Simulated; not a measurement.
# BaRe: one candidate structure

Where does BaRe go from the start given, AuCd (B19) type (Pmma, No. 51)?

Program: an electronic-structure code. Level of theory: DFT PBE, scalar-relativistic, plane waves, PAW. These are calculated values, not measurements.

## Step 1: The system as given

The structure is orthorhombic, space group Pmma (No. 51). The conventional cell has a = 5.366 Å, b = 3.551 Å, c = 5.479 Å, α = 90.00°, β = 90.00°, γ = 90.00°. Ba (site symmetry mm2) is surrounded by 8 Re at 3.26 to 3.29 Å and 4 Ba at 3.38 to 3.55 Å. Re (site symmetry mm2) has 8 Ba at 3.26 to 3.29 Å and 4 Re at 3.38 to 3.55 Å as nearest neighbours.

Structure file:

```cif
data_structure
_symmetry_space_group_name_H-M 'Pmma'
_symmetry_Int_Tables_number 51
_cell_length_a 5.3660
_cell_length_b 3.5510
_cell_length_c 5.4787
_cell_angle_alpha 90.000
_cell_angle_beta 90.000
_cell_angle_gamma 90.000
_cell_volume 104.39
loop_
_atom_site_label
_atom_site_type_symbol
_atom_site_symmetry_multiplicity
_atom_site_Wyckoff_symbol
_atom_site_fract_x
_atom_site_fract_y
_atom_site_fract_z
_atom_site_occupancy
Ba1 Ba 2 e 0.75000 0.00000 0.68700 1
Re1 Re 2 f 0.75000 0.50000 0.18800 1
```

## Step 2: A first look at the start

The input, input.yaml:

```yaml
crystal:
  lattice:
    - [5.3659516517, 0.0, 0.0]
    - [0.0, 3.5509974166, 0.0]
    - [0.0, 0.0, 5.4786817284]
  atoms:
    - { symbol: Ba, position: [0.75, 0.0, 0.687] }
    - { symbol: Ba, position: [0.25, 0.0, 0.313] }
    - { symbol: Re, position: [0.75, 0.5, 0.188] }
    - { symbol: Re, position: [0.25, 0.5, 0.812] }
basis:
  ecutwfc: 420
kpoints:
  mp_grid: { grid: [4, 6, 4] }
hamiltonian:
  xc: pbe
scf:
  occupations: { method: gaussian, width: 0.1 }
  lower_state_search: "off"
output:
  forces: true
  stress: true
  eigenvalues: true
```

Launch:

```sh
dft run input.yaml --threads 1 --pin off --max-ram 2560MiB --backend cpu --events-out ev --progress --plain --runs-dir out
```

Standard output, shortened:

```text
Warning: RAYON_NUM_THREADS=1 ignored (pool sized by the plan → 1); use --threads N
[...]
Pseudopotentials: kind: paw
Pseudopotential: Ba, paw, valence charge 10, recommended cutoff 420 eV (normal), Ba.paw
Pseudopotential: Re, paw, valence charge 15, recommended cutoff 420 eV (normal), Re.paw
Functional definition: PBE
[...]
Crystal: 4 atoms, lattice volume = 104.393 Å³
Basis set: ecut = 420 eV, 2005 PW (Γ), exchange–correlation on 72×48×80 points (8 copies of the dense FFT grid, shifted against one another)
Bands: 30, of which v1, the nominal top of the filled ones, is band 25 counted from 1 (24 counted from 0)
Symmetry: 8 space group operations
Space group: Pmma (ITA 51), of the structure as read, at distance tolerance 4.7e-5 Å
[...]
SCF converged after 7 iterations
Free energy (F): -33627.399169 eV
[...]
E sigma→0 (E₀):  -33627.371882 eV
Entropy (-TS):   -0.054574 eV (-13.644 meV/atom)
Fermi energy:    13.532760 eV
[...]
--- Forces (eV/Å), atoms counted from 1 ---
  atom   1  Ba     0.00000000     0.00000000     1.05315450
  atom   2  Ba     0.00000000     0.00000000    -1.05315450
  atom   3  Re     0.00000000     0.00000000    -1.96099214
  atom   4  Re     0.00000000     0.00000000     1.96099214
[...]
--- Stress (GPa, compression-positive) ---
       -1.589758       0.000000       0.000000
        0.000000       0.656454       0.000000
        0.000000       0.000000      -1.629945
  P = ⅓ Tr σ = -0.8544 GPa (-8.544 kbar)
--- Band table (eV; the first three rows and the last of 36) ---
[...]
```

It took 4.9 s on 1 thread of Arm Neoverse V2, shared host; peak memory 0.39 GiB.

The probe gives pressure -0.9 GPa, largest force 1.96 eV/Å, gap on this mesh none (metal). Stress or forces are large, so a loose relaxation on a coarse mesh comes first.

[end of part 1 of 3]
